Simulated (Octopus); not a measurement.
# A workflow on CBr2Cl2 (dibromodichloromethane), part 3 of 4

Octopus 16.4. The steps go on from the part before.

**4. Energy and forces at PZ81 LDA (scalar, in the pseudopotentials, pseudodojo_pbe potentials, box margin 4 angstrom, extra states 0, grid spacing 0.196007 angstrom, mix field default) (run 3)**

Input file geometry.xyz:

```xyz
5

Cl     0.565920    -0.917160     1.419960
C     -0.019580    -0.000060     0.042560
Cl    -1.446880     0.914840     0.497160
Br    -0.464880    -1.216860    -1.401740
Br     1.365420     1.219240    -0.557940
```

Started as:

```console
$ OMP_NUM_THREADS=1 octopus > gs.log
```

The program printed:

```text
Version                : 16.4
************************** Calculation Mode **************************
Input: [CalculationMode = gs]
Input: [SpinComponents = unpolarized]
******************************* Space ********************************
Octopus will run in 3 dimension(s).
Octopus will treat the system as periodic in 0 dimension(s).
Input: [AllElectronType = no]
Input: [PseudopotentialSet = pseudodojo_pbe]
Reading Coordinates from geometry.xyz
****************************** Species *******************************
  Species 'Cl'
    type             : pseudopotential
    file format      : UPF2
    valence charge   : 7.0
    atomic number    :  17
    form on file     : kleinman-bylander
    lmax             : 2
    llocal           : -1
    projectors per l : 2
    total projectors : 6
    application form : kleinman-bylander
    orbitals         :  4
    bound orbitals   :  4
  Species 'C'
    type             : pseudopotential
    file format      : UPF2
    valence charge   : 4.0
    atomic number    :   6
    form on file     : kleinman-bylander
    lmax             : 1
    llocal           : -1
    projectors per l : 2
    total projectors : 4
    application form : kleinman-bylander
    orbitals         :  4
    bound orbitals   :  4
  Species 'Br'
    type             : pseudopotential
    file format      : UPF2
    valence charge   : 7.0
    atomic number    :  35
    form on file     : kleinman-bylander
    lmax             : 2
    llocal           : -1
    projectors per l : 2
    total projectors : 6
    application form : kleinman-bylander
    orbitals         :  4
    bound orbitals   :  4
***************************** Symmetries *****************************
Symmetry elements :
Symmetry group    : C1
Input: [CurvMethod = curv_affine]
Input: [DerivativesStencil = stencil_star]
Input: [SmearingFunction = semiconducting]
Input: [SymmetrizeDensity = no]
******************************* States *******************************
Total electronic charge  =       32.000
Number of states         =       16
States block-size        =        4
************************** Parallelization ***************************
Info: Octopus will run in *serial*
******************************** Grid ********************************
Simulation Box:
  Type = minimum
  Radius  [A] =   4.000
Main mesh:
  Spacing [A] = ( 0.196, 0.196, 0.196)    volume/point [A^3] =      0.00753
  # inner mesh =      79093
  # total mesh =     114869
  Grid Cutoff [eV] =   978.764981    Grid Cutoff [Ry] =    71.937906
Input: [StatesPack = yes]
** Warning:
**   The XCFunctional that you selected does not match the one used
**   to generate the pseudopotentials.
Input: [StatesOrthogonalization = cholesky_serial]
**************************** Theory Level ****************************
Input: [TheoryLevel = kohn_sham]
Exchange-correlation:
  Exchange
    Slater exchange (LDA)
  Correlation
    Perdew & Zunger (Modified) (LDA)
****************************** Hartree *******************************
Input: [DressedOrbitals = no]
The chosen Poisson solver is 'interpolating scaling functions'
Input: [FilterPotentials = filter_TS]
Info: Pseudopotential for Cl
  Radii for localized parts:
    local part     =  1.2 A
    non-local part =  1.4 A
    orbitals       =  4.2 A
Info: Pseudopotential for C
  Radii for localized parts:
    local part     =  1.1 A
    non-local part =  1.1 A
    orbitals       =  4.8 A
Info: Pseudopotential for Br
  Radii for localized parts:
    local part     =  1.1 A
    non-local part =  1.5 A
    orbitals       =  4.5 A
Input: [RelativisticCorrection = non_relativistic]
Input: [DFTULevel = dft_u_none]
Input: [MagneticConstrain = 0]
****************** Approximate memory requirements *******************
Mesh
  global  :       0.9 MiB
  local   :       3.5 MiB
  total   :       4.4 MiB
States
  real    :      14.0 MiB (par_kpoints + par_states + par_domains)
  complex :      28.0 MiB (par_kpoints + par_states + par_domains)
Info: Generating external potential
      done.
Input: [InteractionTiming = timing_exact]
Info: Octopus initialization completed.
Info: Starting calculation mode.
Info: Allocating ground state wave-functions
      Block       1 contains       4 states:       1 -       4
      Block       2 contains       4 states:       5 -       8
      Block       3 contains       4 states:       9 -      12
      Block       4 contains       4 states:      13 -      16
Info: Ground-state allocation done.
Info: Could not find 'restart/gs' directory for restart.
Info: No restart information will be read.
** Warning:
**   Unable to read wavefunctions.
**   Starting from scratch!
**************************** Eigensolver *****************************
Input: [Eigensolver = cg]
Input: [Preconditioner = pre_filter]
Input: [PreconditionerFilterFactor = 0.5000]
Input: [SubspaceDiagonalization = standard]
Input: [MixField = potential] (what to mix during SCF cycles)
Input: [MixingScheme = broyden]
Info: Mixing uses    4 steps and restarts after   20 steps.
Input: [LCAOStart = lcao_states]
Input: [LCAOScaleFactor = 1.000]
Input: [LCAOMaximumOrbitalRadius = 10.58 A]
Info: Double-precision storage for     4 extra orbitals will be allocated.
Info: Unnormalized total charge =     31.997954
Info: Renormalized total charge =     32.000000
Info: Setting up Hamiltonian.
Info: Performing initial LCAO calculation with     20 orbitals.
Info: Getting Hamiltonian matrix elements.
Eigenvalues [eV]
 #st  Spin   Eigenvalue      Occupation
   1   --   -24.259682       2.000000
   2   --   -21.820181       2.000000
   3   --   -21.176139       2.000000
   4   --   -20.841681       2.000000
   5   --   -15.573362       2.000000
   6   --   -12.285957       2.000000
   7   --   -12.076024       2.000000
   8   --   -11.937161       2.000000
   9   --    -9.253011       2.000000
  10   --    -9.232766       2.000000
  11   --    -8.596839       2.000000
  12   --    -8.391058       2.000000
  13   --    -8.288134       2.000000
  14   --    -7.761197       2.000000
  15   --    -7.588727       2.000000
  16   --    -7.426064       2.000000
Info: Ground-state restart information will be written to 'restart/gs'.
Info: SCF using real wavefunctions.
Info: Starting SCF iteration.
*********************** SCF CYCLE ITER #    1 ************************
 etot  = -1.90373458E+03 abs_ev   =  4.87E+00 rel_ev   =  1.16E-02
 ediff =        7.00E+01 abs_dens =  2.46E+00 rel_dens =  7.68E-02
Converged eigenvectors: 0
#  State  Eigenvalue [eV]  Occupation    Error
      1      -24.473264    2.000000   ( 3.5E-02)
      2      -21.924117    2.000000   ( 2.9E-02)
      3      -21.247598    2.000000   ( 2.4E-02)
      4      -20.900580    2.000000   ( 2.2E-02)
      5      -15.886705    2.000000   ( 5.3E-02)
      6      -12.620375    2.000000   ( 5.1E-02)
      7      -12.394660    2.000000   ( 4.0E-02)
      8      -12.238914    2.000000   ( 4.0E-02)
      9       -9.381864    2.000000   ( 2.6E-02)
     10       -9.374297    2.000000   ( 2.8E-02)
     11       -8.712330    2.000000   ( 2.7E-02)
     12       -8.523376    2.000000   ( 2.9E-02)
     13       -8.411691    2.000000   ( 2.4E-02)
     14       -7.790401    2.000000   ( 1.6E-02)
     15       -7.612061    2.000000   ( 1.4E-02)
     16       -7.449628    2.000000   ( 1.3E-02)
                                                                     ^
*********************** SCF CYCLE ITER #    2 ************************
 etot  = -1.92598149E+03 abs_ev   =  6.48E-01 rel_ev   =  1.55E-03
 ediff =        8.18E-01 abs_dens =  6.59E-01 rel_dens =  2.06E-02
Converged eigenvectors: 0
#  State  Eigenvalue [eV]  Occupation    Error
      1      -24.663156    2.000000   ( 7.1E-03)
      2      -21.918563    2.000000   ( 5.4E-03)
      3      -21.268607    2.000000   ( 5.5E-03)
      4      -20.925833    2.000000   ( 4.7E-03)
      5      -16.007909    2.000000   ( 8.4E-03)
      6      -12.781177    2.000000   ( 9.8E-03)
      7      -12.571176    2.000000   ( 7.5E-03)
      8      -12.425684    2.000000   ( 8.6E-03)
      9       -9.310668    2.000000   ( 4.5E-03)
     10       -9.301485    2.000000   ( 4.7E-03)
     11       -8.649429    2.000000   ( 5.5E-03)
     12       -8.504037    2.000000   ( 5.8E-03)
     13       -8.375795    2.000000   ( 4.7E-03)
     14       -7.688813    2.000000   ( 3.3E-03)
     15       -7.513948    2.000000   ( 2.8E-03)
     16       -7.359377    2.000000   ( 2.7E-03)
                                                                     ^
[eigenvalue tables of the cycles between left out]
*********************** SCF CYCLE ITER #    3 ************************
 etot  = -1.92083451E+03 abs_ev   =  2.60E+00 rel_ev   =  6.25E-03
 ediff =        1.89E-01 abs_dens =  7.60E-02 rel_dens =  2.38E-03
*********************** SCF CYCLE ITER #    4 ************************
 etot  = -1.88934741E+03 abs_ev   =  1.05E+01 rel_ev   =  2.58E-02
 ediff =        1.16E+00 abs_dens =  5.93E-01 rel_dens =  1.85E-02
*********************** SCF CYCLE ITER #    5 ************************
 etot  = -1.89337662E+03 abs_ev   =  2.23E+00 rel_ev   =  5.46E-03
 ediff =        1.48E-01 abs_dens =  9.88E-02 rel_dens =  3.09E-03
*********************** SCF CYCLE ITER #    6 ************************
 etot  = -1.89877088E+03 abs_ev   =  1.51E+00 rel_ev   =  3.68E-03
 ediff =        1.98E-01 abs_dens =  1.02E-01 rel_dens =  3.20E-03
*********************** SCF CYCLE ITER #    7 ************************
 etot  = -1.90397551E+03 abs_ev   =  1.49E+00 rel_ev   =  3.63E-03
 ediff =        1.91E-01 abs_dens =  9.39E-02 rel_dens =  2.93E-03
*********************** SCF CYCLE ITER #    8 ************************
 etot  = -1.90613768E+03 abs_ev   =  5.34E-01 rel_ev   =  1.30E-03
 ediff =        7.95E-02 abs_dens =  4.28E-02 rel_dens =  1.34E-03
*********************** SCF CYCLE ITER #    9 ************************
 etot  = -1.90572139E+03 abs_ev   =  2.92E-01 rel_ev   =  7.11E-04
 ediff =        1.53E-02 abs_dens =  9.25E-03 rel_dens =  2.89E-04
*********************** SCF CYCLE ITER #   10 ************************
 etot  = -1.90518223E+03 abs_ev   =  1.40E-01 rel_ev   =  3.40E-04
 ediff =        1.98E-02 abs_dens =  1.06E-02 rel_dens =  3.32E-04
*********************** SCF CYCLE ITER #   11 ************************
 etot  = -1.90506889E+03 abs_ev   =  5.12E-03 rel_ev   =  1.25E-05
 ediff =        4.17E-03 abs_dens =  4.07E-03 rel_dens =  1.27E-04
*********************** SCF CYCLE ITER #   12 ************************
 etot  = -1.90509981E+03 abs_ev   =  1.85E-02 rel_ev   =  4.50E-05
 ediff =        1.14E-03 abs_dens =  1.10E-03 rel_dens =  3.42E-05
*********************** SCF CYCLE ITER #   13 ************************
 etot  = -1.90510941E+03 abs_ev   =  3.03E-03 rel_ev   =  7.37E-06
 ediff =        3.52E-04 abs_dens =  2.84E-04 rel_dens =  8.87E-06
*********************** SCF CYCLE ITER #   14 ************************
 etot  = -1.90512153E+03 abs_ev   =  6.74E-03 rel_ev   =  1.64E-05
 ediff =        4.45E-04 abs_dens =  3.44E-04 rel_dens =  1.07E-05
*********************** SCF CYCLE ITER #   15 ************************
 etot  = -1.90511875E+03 abs_ev   =  1.54E-03 rel_ev   =  3.76E-06
 ediff =        1.02E-04 abs_dens =  6.49E-05 rel_dens =  2.03E-06
*********************** SCF CYCLE ITER #   16 ************************
 etot  = -1.90511188E+03 abs_ev   =  2.76E-03 rel_ev   =  6.71E-06
 ediff =        2.53E-04 abs_dens =  1.19E-04 rel_dens =  3.72E-06
*********************** SCF CYCLE ITER #   17 ************************
 etot  = -1.90511652E+03 abs_ev   =  1.94E-03 rel_ev   =  4.73E-06
 ediff =        1.71E-04 abs_dens =  8.32E-05 rel_dens =  2.60E-06
*********************** SCF CYCLE ITER #   18 ************************
 etot  = -1.90511565E+03 abs_ev   =  4.33E-04 rel_ev   =  1.05E-06
 ediff =        3.20E-05 abs_dens =  1.69E-05 rel_dens =  5.28E-07
Converged eigenvectors: 0
#  State  Eigenvalue [eV]  Occupation    Error
      1      -24.304142    2.000000   ( 1.4E-07)
      2      -21.652827    2.000000   ( 2.2E-07)
      3      -21.044104    2.000000   ( 6.1E-07)
      4      -20.721844    2.000000   ( 1.7E-06)
      5      -15.801556    2.000000   ( 9.2E-07)
      6      -12.568003    2.000000   ( 6.1E-07)
      7      -12.335894    2.000000   ( 1.8E-07)
      8      -12.177962    2.000000   ( 1.7E-07)
      9       -9.059059    2.000000   ( 1.3E-07)
     10       -9.038854    2.000000   ( 1.1E-07)
     11       -8.412710    2.000000   ( 1.7E-07)
     12       -8.303535    2.000000   ( 1.2E-07)
     13       -8.151567    2.000000   ( 9.0E-07)
     14       -7.446812    2.000000   ( 5.7E-07)
     15       -7.274790    2.000000   ( 3.1E-07)
     16       -7.123587    2.000000   ( 3.7E-07)
                                                                     ^
*********************** SCF CYCLE ITER #   19 ************************
 etot  = -1.90511570E+03 abs_ev   =  2.60E-05 rel_ev   =  6.32E-08
 ediff =        1.97E-06 abs_dens =  3.50E-06 rel_dens =  1.09E-07
Converged eigenvectors: 1
#  State  Eigenvalue [eV]  Occupation    Error
      1      -24.304142    2.000000   ( 8.6E-08)
      2      -21.652827    2.000000   ( 1.5E-07)
      3      -21.044106    2.000000   ( 1.9E-07)
      4      -20.721847    2.000000   ( 1.5E-07)
      5      -15.801556    2.000000   ( 2.8E-07)
      6      -12.568002    2.000000   ( 2.6E-07)
      7      -12.335894    2.000000   ( 8.9E-08)
      8      -12.177962    2.000000   ( 7.4E-08)
      9       -9.059059    2.000000   ( 9.1E-08)
     10       -9.038855    2.000000   ( 9.1E-08)
     11       -8.412710    2.000000   ( 8.2E-08)
     12       -8.303535    2.000000   ( 6.4E-08)
     13       -8.151570    2.000000   ( 1.8E-07)
     14       -7.446813    2.000000   ( 4.6E-08)
     15       -7.274792    2.000000   ( 2.2E-07)
     16       -7.123589    2.000000   ( 2.6E-07)
                                                                     ^
Info: SCF converged in   19 iterations
** Warning:
**   Some of the states are not fully converged!
Info: Number of matrix-vector products:       3090
Octopus emitted 3 warnings.
```

It took 8.1 s on 1 thread of AMD EPYC 9R45 (Zen 5), shared host; peak memory 0.1 GiB.

(Continued in part 4 of 4.)
